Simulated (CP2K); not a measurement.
# PBE/DZVP-MOLOPT-SR-GTH (core potential) run of CH3Cl3Si (methyltrichlorosilane)

Aim: the energy change on altering one bond length of CH3Cl3Si (methyltrichlorosilane) at PBE/DZVP-MOLOPT-SR-GTH (core potential), from 2 runs. 

Program for the calculation: CP2K 2026.2.

2 further runs of the same task are left out: 1 that didn't finish, 1 set aside as unsound or not needed.

**1. The molecule**

The species is CH3Cl3Si (8 atoms), meant as a singlet with charge 0. SMILES: `C[Si](Cl)(Cl)Cl`. The coordinates come from a PBE0-D4/def2-TZVP relaxation.

Bond lengths: C1–Si2 1.841 Å, Si2–Cl3 2.039 Å, Si2–Cl4 2.039 Å, Si2–Cl5 2.039 Å, C1–H6 1.092 Å, C1–H7 1.092 Å, C1–H8 1.092 Å. Some angles: C1–Si2–Cl3 110.7°, C1–Si2–Cl4 110.7°, C1–Si2–Cl5 110.6°, Cl3–Si2–Cl4 108.3°, Cl3–Si2–Cl5 108.3°, Cl4–Si2–Cl5 108.3°, Si2–C1–H6 110.0°, Si2–C1–H7 110.0°, Si2–C1–H8 110.0°, H6–C1–H7 109.0°.

**2. The energy at PBE/DZVP-MOLOPT-SR-GTH (core potential)**

run.inp reads:

```
&GLOBAL
   PROJECT_NAME run
   RUN_TYPE ENERGY
   PRINT_LEVEL MEDIUM
&END

&FORCE_EVAL
   METHOD QS
   &DFT
      BASIS_SET_FILE_NAME BASIS_MOLOPT
      POTENTIAL_FILE_NAME GTH_POTENTIALS
      &QS
         METHOD GPW
         EPS_DEFAULT 1.0E-10
      &END
      &MGRID
         CUTOFF 400
         REL_CUTOFF 50
         NGRIDS 4
      &END
      &POISSON
         PERIODIC NONE
         POISSON_SOLVER MULTIPOLE
      &END
      &SCF
         SCF_GUESS ATOMIC
         EPS_SCF 1.0E-06
         MAX_SCF 40
         &OT
            MINIMIZER CG
            PRECONDITIONER FULL_SINGLE_INVERSE
         &END
         &OUTER_SCF
            EPS_SCF 1.0E-06
            MAX_SCF 5
         &END
      &END
      &XC
         &XC_FUNCTIONAL PBE
         &END
      &END
      &PRINT
         &MOMENTS
            PERIODIC F
            REFERENCE COM
            MAX_MOMENT 1
         &END
         &MO_CUBES
            NLUMO 5
            NHOMO -1
            WRITE_CUBE F
         &END
         &HIRSHFELD OFF
         &END
      &END
   &END
   &SUBSYS
      &CELL
         ABC 11 10.6 11.1
         PERIODIC NONE
      &END
      &COORD
         C     -0.728900    -0.279600     0.686100
         Si     0.568900     0.197900    -0.528700
         Cl     2.360400    -0.640000    -0.033600
         Cl     0.065900    -0.429500    -2.402200
         Cl     0.801200     2.223000    -0.573800
         H     -0.844500    -1.365200     0.700800
         H     -0.448300     0.061100     1.684800
         H     -1.682600     0.175200     0.410800
      &END
      &TOPOLOGY
         &CENTER_COORDINATES
         &END
      &END
      &KIND C
         BASIS_SET DZVP-MOLOPT-SR-GTH-q4
         POTENTIAL GTH-PBE-q4
      &END
      &KIND Si
         BASIS_SET DZVP-MOLOPT-SR-GTH-q4
         POTENTIAL GTH-PBE-q4
      &END
      &KIND Cl
         BASIS_SET DZVP-MOLOPT-SR-GTH-q7
         POTENTIAL GTH-PBE-q7
      &END
      &KIND H
         BASIS_SET DZVP-MOLOPT-SR-GTH-q1
         POTENTIAL GTH-PBE-q1
      &END
   &END
&END
```

On the command line:

```sh
OMP_NUM_THREADS=1 cp2k.psmp run.inp > run.out
```

The program printed:

```text
CP2K| version string:                                       CP2K version 2026.2
[...]
 GLOBAL| Method name                                                        CP2K
[...]
 GLOBAL| Run type                                                         ENERGY
[...]
 DFT| Spin restricted Kohn-Sham (RKS) calculation                            RKS
 DFT| Multiplicity                                                             1
[...]
 DFT| Charge                                                                   0
[...]
 FUNCTIONAL| PBE:
 QS| Method:                                                                 GPW
[...]
 QS| Density cutoff [a.u.]:                                                200.0
[...]
 QS| Relative density cutoff [a.u.]:                                        25.0
[...]
                             - Atoms:                                          8
[...]
                             - Spherical basis functions:                     80
[...]
 Number of electrons:                                                         32
[...]
     1 OT CG       0.80E-01    2.3     0.14000536       -53.8276520861 -5.38E+01
[...]
    39 OT CG       0.16E+00    2.5     0.00000099       -56.4928821345 -2.33E-10
  *** SCF run converged in    39 steps ***
[...]
  Overlap energy of the core charge distribution:               0.00000089797170
  Self energy of the core charge distribution:               -128.96572562361217
  Core Hamiltonian energy:                                     31.25006863339224
  Hartree energy:                                              54.05493142217301
  Exchange-correlation energy:                                -12.83215746444817
  Total energy:                                               -56.49288213452341
[...]
                     Mulliken Population Analysis
 #  Atom  Element  Kind  Atomic population                           Net charge
       1     C        1          4.357241                             -0.357241
       2     Si       2          3.661218                              0.338782
       3     Cl       3          7.088060                             -0.088060
       4     Cl       3          7.087823                             -0.087823
       5     Cl       3          7.086888                             -0.086888
       6     H        4          0.906390                              0.093610
       7     H        4          0.906221                              0.093779
       8     H        4          0.906159                              0.093841
 # Total charge                             32.000000                  0.000000
[...]
  Dipole moment [Debye]
    X= -0.1315012E+01 Y= -0.4709078E+00 Z=  0.1226938E+01  Total=      1.8591363
[...]
 HOMO - LUMO gap [eV] :    6.841964
 ENERGY| Total FORCE_EVAL ( QS ) energy [hartree]            -56.492882134523406
[...]
```

Run time: 2.5 min. Hardware: 1 thread of Arm Neoverse N1, shared host; peak memory 0.93 GiB.

**3. The distorted shape, same level**

molecule.inp reads:

```
&GLOBAL
    PROJECT_NAME molecule
    RUN_TYPE ENERGY
    PRINT_LEVEL MEDIUM
&END GLOBAL

&FORCE_EVAL
    METHOD Quickstep
    &DFT
        BASIS_SET_FILE_NAME BASIS_MOLOPT
        POTENTIAL_FILE_NAME GTH_POTENTIALS
        &QS
            METHOD GPW
            EPS_DEFAULT 1.0E-10
        &END QS
        # plane-wave cutoff in Ry
        &MGRID
            CUTOFF 400
            REL_CUTOFF 50
            NGRIDS 4
        &END MGRID
        # cluster boundary conditions
        &POISSON
            PERIODIC NONE
            POISSON_SOLVER MULTIPOLE
        &END POISSON
        # SCF settings
        &SCF
            SCF_GUESS ATOMIC
            EPS_SCF 1.0E-06
            MAX_SCF 40
            &OT
                MINIMIZER CG
                PRECONDITIONER FULL_SINGLE_INVERSE
            &END OT
            &OUTER_SCF
                EPS_SCF 1.0E-06
                MAX_SCF 10
            &END OUTER_SCF
        &END SCF
        # exchange and correlation
        &XC
            &XC_FUNCTIONAL PBE
            &END XC_FUNCTIONAL
        &END XC
        # extra output
        &PRINT
            &MOMENTS
                PERIODIC F
                REFERENCE COM
                MAX_MOMENT 1
            &END MOMENTS
            &MO_CUBES
                NLUMO 3
                NHOMO -1
                WRITE_CUBE F
            &END MO_CUBES
            &HIRSHFELD OFF
            &END HIRSHFELD
        &END PRINT
    &END DFT
    &SUBSYS
        &CELL
            ABC 11 10.6 12.6
            PERIODIC NONE
        &END CELL
        &COORD
            C      4.432200     4.591500     8.094194
            Si     5.730000     5.069000     6.879394
            Cl     7.521500     4.231100     7.374494
            Cl     4.824603     3.939684     3.507105
            Cl     5.962300     7.094100     6.834294
            H      4.316600     3.505900     8.108894
            H      4.712800     4.932200     9.092894
            H      3.478500     5.046300     7.818894
        &END COORD
        &KIND C
            BASIS_SET DZVP-MOLOPT-SR-GTH-q4
            POTENTIAL GTH-PBE-q4
        &END KIND
        &KIND Si
            BASIS_SET DZVP-MOLOPT-SR-GTH-q4
            POTENTIAL GTH-PBE-q4
        &END KIND
        &KIND Cl
            BASIS_SET DZVP-MOLOPT-SR-GTH-q7
            POTENTIAL GTH-PBE-q7
        &END KIND
        &KIND H
            BASIS_SET DZVP-MOLOPT-SR-GTH-q1
            POTENTIAL GTH-PBE-q1
        &END KIND
    &END SUBSYS
&END FORCE_EVAL
```

On the command line:

```sh
OMP_NUM_THREADS=1 cp2k.psmp -i molecule.inp -o molecule.out
```

The program printed:

```text
CP2K| version string:                                       CP2K version 2026.2
[...]
 GLOBAL| Method name                                                        CP2K
[...]
 GLOBAL| Run type                                                         ENERGY
[...]
 DFT| Spin restricted Kohn-Sham (RKS) calculation                            RKS
 DFT| Multiplicity                                                             1
[...]
 DFT| Charge                                                                   0
[...]
 FUNCTIONAL| PBE:
 QS| Method:                                                                 GPW
[...]
 QS| Density cutoff [a.u.]:                                                200.0
[...]
 QS| Relative density cutoff [a.u.]:                                        25.0
[...]
                             - Atoms:                                          8
[...]
                             - Spherical basis functions:                     80
[...]
 Number of electrons:                                                         32
[...]
     1 OT CG       0.80E-01    2.6     0.14169981       -53.8951103624 -5.39E+01
[...]
     7 OT CG       0.13E+00    2.9     0.00000081       -56.3584767209 -9.16E-11
  *** SCF run converged in     7 steps ***
[...]
  Overlap energy of the core charge distribution:               0.00000089688696
  Self energy of the core charge distribution:               -128.96572562361217
  Core Hamiltonian energy:                                     30.95659737114364
  Hartree energy:                                              54.32585985241247
  Exchange-correlation energy:                                -12.67520921777801
  Total energy:                                               -56.35847672094710
[...]
                     Mulliken Population Analysis
 #  Atom  Element  Kind  Atomic population                           Net charge
       1     C        1          4.328337                             -0.328337
       2     Si       2          3.544299                              0.455701
       3     Cl       3          7.023822                             -0.023822
       4     Cl       3          7.395984                             -0.395984
       5     Cl       3          7.022209                             -0.022209
       6     H        4          0.896852                              0.103148
       7     H        4          0.891984                              0.108016
       8     H        4          0.896513                              0.103487
 # Total charge                             32.000000                  0.000000
[...]
  Dipole moment [Debye]
    X=  0.2559289E+00 Y=  0.1502111E+01 Z=  0.7094016E+01  Total=      7.2558185
[...]
 HOMO - LUMO gap [eV] :    0.382625
 ENERGY| Total FORCE_EVAL ( QS ) energy [hartree]            -56.358476720947095
[...]
```

Run time: 3.5 min. Hardware: 1 thread of Arm Neoverse N1, shared host; peak memory 1.1 GiB.

**4. Results**

At PBE/DZVP-MOLOPT-SR-GTH (core potential):

| quantity | value |
| --- | --- |
| first shape: total energy | -56.49288 Eh |
| first shape: dipole moment | 1.86 D |
| first shape: HOMO energy | -7.64 eV |
| first shape: LUMO energy | -0.79 eV |
| first shape: HOMO–LUMO gap | 6.84 eV |
| distorted shape: total energy | -56.35848 Eh |
| distorted shape: dipole moment | 7.26 D |
| distorted shape: HOMO energy | -5.62 eV |
| distorted shape: LUMO energy | -5.24 eV |
| distorted shape: HOMO–LUMO gap | 0.38 eV |
| energy change with the Si2–Cl4 bond stretched from 2.039 to 3.670 Å | 3.657 eV |

**Reading.** One bond (distorted shape) is far stretched, which a spin-restricted single reference describes badly; a broken-symmetry solution may lie lower. With the Si2–Cl4 bond stretched from 2.039 to 3.670 Å the energy rises by 3.66 eV (84 kcal/mol). The first shape isn't relaxed at this level, so the change isn't measured from a minimum. A restricted reference can't describe the breaking bond well at this length.
